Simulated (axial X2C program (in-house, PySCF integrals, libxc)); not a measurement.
# CdC⁺: EOM-EA-CCSD levels

Aim: EOM-EA-CCSD levels of CdC⁺, with spin–orbit coupling in the Hamiltonian from the start.

Program: an in-house X2C program for linear molecules on PySCF integrals. Level of theory: two-component X2C with atomic mean-field terms, Cd dyall-acv3z, C dyall-av3z. These are calculated values, not measurements.

1 further run of the same task is left out (it didn't finish).

### Step 1. Set-up

The input, task.json:

```json
{"zs": [48, 6], "q": 1, "bas": ["dyall-acv3z", "dyall-av3z"], "r0": 2.11, "eom": "ea", "thr": -2.0, "nmax": 92, "grid": [1, 0.96, 1.045, 0.92, 1.09, 1.15]}
```

Keys: zs atomic numbers; q charge; bas basis sets; r0 starting distance in Å; eom kind of EOM run; thr threshold in hartree for freezing inner shells (an s shell follows its p shell); nmax most natural virtual spinors; grid distances as factors.

Started as:

```bash
> python soeom.py task.json out
```

Nuclei are Gaussian, cores are contracted, and the Gaunt term is on.

### Step 2. EOM-EA-CCSD at 2.271 Å

Reference: the closed shell CdC²⁺; 14 electrons correlated, 92 virtual spinors; roots sought by Ω: 1/2: 5, 3/2: 4, 5/2: 2, 7/2: 1.

Output:

```text
two-component X2C + atomic mean field  HF
basis functions 217  fitting functions 999  grid points 5079
iter        total energy     max residual
   1      -5625.902181516     4.31e-01
   2      -5625.930637926     5.81e-03
   3      -5625.932299242     1.98e-03
   4      -5625.932578591     8.05e-04
   5      -5625.932613714     3.47e-04
   6      -5625.932621119     1.23e-04
   7      -5625.932622146     1.26e-04
   8      -5625.932623151     1.28e-04
   9      -5625.932623902     1.29e-04
  10      -5625.932621338     1.26e-04
  11      -5625.932593062     7.99e-05
  12      -5625.932586983     6.60e-05
  13      -5625.932573821     4.82e-05
  14      -5625.932573202     3.67e-05
  15      -5625.932573118     9.26e-06
  16      -5625.932573116     3.29e-06
  17      -5625.932573116     4.59e-07
converged
one-electron -7854.83243936  Coulomb 2322.82877270  exact exchange -157.99046462  xc functional 0.00000000  nuclear repulsion 67.10833851  atomic mean-field constant -3.04678034
correlated 14  virtual 304  natural virtual 92  E(MP2) -0.482274762  MP2 remainder -0.085619014
iter   CCSD correlation   residual
   1     -0.393207815   1.54e-01
   2     -0.407061018   8.05e-02
   3     -0.412108764   4.45e-02
   4     -0.412529428   2.05e-02
   5     -0.412827982   1.06e-02
   6     -0.412933536   5.90e-03
   7     -0.412902642   3.16e-03
   8     -0.412932570   1.50e-03
   9     -0.412913165   6.71e-04
  10     -0.412912105   3.18e-04
  11     -0.412908596   2.53e-04
  12     -0.412907506   2.39e-04
  13     -0.412906901   2.37e-04
  14     -0.412906828   2.36e-04
  15     -0.412906945   2.37e-04
  16     -0.412906358   2.35e-04
  17     -0.412904969   2.32e-04
  18     -0.412900648   2.22e-04
  19     -0.412895397   1.91e-04
  20     -0.412894028   1.51e-04
  21     -0.412896724   1.30e-04
  22     -0.412892832   9.93e-05
  23     -0.412896943   9.71e-05
  24     -0.412894606   6.02e-05
  25     -0.412897831   6.44e-05
  26     -0.412899215   3.53e-05
  27     -0.412899739   2.32e-05
  28     -0.412899758   1.50e-05
(T) -0.008360428  T1 0.0358  D1 0.0915  max T2 0.102
EOM-EA-CCSD roots
2*Omega      energy/Eh   energy/eV  one-particle weight
    1      -0.55154710    -15.0084      0.787
    1      -0.50818095    -13.8283      0.961
    1      -0.44854998    -12.2057      0.000
    1      -0.44838756    -12.2012      0.000
    1      -0.43793050    -11.9167      0.000
    3      -0.55075511    -14.9868      0.786
    3      -0.44820884    -12.1964      0.000
    3      -0.43785583    -11.9147      0.001
    3      -0.40281915    -10.9613      0.103
    5      -0.44752127    -12.1777      0.000
    5      -0.37449900    -10.1906      0.000
    7      -0.30329604     -8.2531      0.000
```

T1 in the output is the amplitude norm over the root of the electron number; divide by √2 for the Lee–Taylor value.

| Ω | binding energy (eV) | above lowest (cm⁻¹) | spinor | weight |
| --- | --- | --- | --- | --- |
| 1/2 | 15.008 | 0 | 90% C pπ | 0.79 |
| 3/2 | 14.987 | 170 | 90% C pπ | 0.79 |
| 1/2 | 13.828 | 9520 | 57% Cd sσ, 17% Cd pσ, 15% C pσ | 0.96 |

It took 46 s on 1 thread of Arm Neoverse N1, shared host; peak memory 0.93 GiB.

### Step 3. EOM-EA-CCSD at 2.180 Å

| Ω | binding energy (eV) | above lowest (cm⁻¹) | spinor | weight |
| --- | --- | --- | --- | --- |
| 1/2 | 15.153 | 0 | 88% C pπ, 6% Cd pπ | 0.80 |
| 3/2 | 15.130 | 190 | 89% C pπ | 0.80 |
| 1/2 | 13.792 | 10980 | 55% Cd sσ, 19% Cd pσ, 15% C pσ | 0.96 |

It took 44 s on 1 thread of Arm Neoverse N1, shared host; peak memory 0.93 GiB.

### Step 4. EOM-EA-CCSD at 2.373 Å

| Ω | binding energy (eV) | above lowest (cm⁻¹) | spinor | weight |
| --- | --- | --- | --- | --- |
| 1/2 | 14.857 | 0 | 92% C pπ | 0.76 |
| 3/2 | 14.852 | 40 | 92% C pπ | 0.76 |
| 1/2 | 13.883 | 7860 | 56% Cd sσ, 15% C pσ, 14% Cd pσ | 0.93 |

It took 57 s on 1 thread of Arm Neoverse N1, shared host; peak memory 0.96 GiB.

### Step 5. EOM-EA-CCSD at 2.089 Å

| Ω | binding energy (eV) | above lowest (cm⁻¹) | spinor | weight |
| --- | --- | --- | --- | --- |
| 1/2 | 15.317 | 0 | 86% C pπ, 7% Cd pπ | 0.82 |
| 3/2 | 15.291 | 210 | 87% C pπ, 7% Cd pπ | 0.82 |
| 1/2 | 13.765 | 12520 | 53% Cd sσ, 21% Cd pσ, 14% C pσ | 0.96 |

Run time: 46 s. Hardware: 1 thread of Arm Neoverse N1, shared host; peak memory 0.96 GiB.

### Step 6. Outcome

| quantity | value |
| --- | --- |
| lowest root at 2.271 Å | Ω = 1/2, 15.008 eV |
| next root led by one particle | Ω = 3/2, about 170 cm⁻¹ higher |
| T1 of the reference | 0.025 |

What this shows: The added electron is bound by 15.01 eV in a spinor of 90% C pπ. Errors of 0.1 to 0.3 eV are usual at this size, and roots led by higher excitations are left out, so the list is incomplete, and low states of that kind can be missing. T1 or the largest double amplitude of the reference is raised, which lowers the reliability.
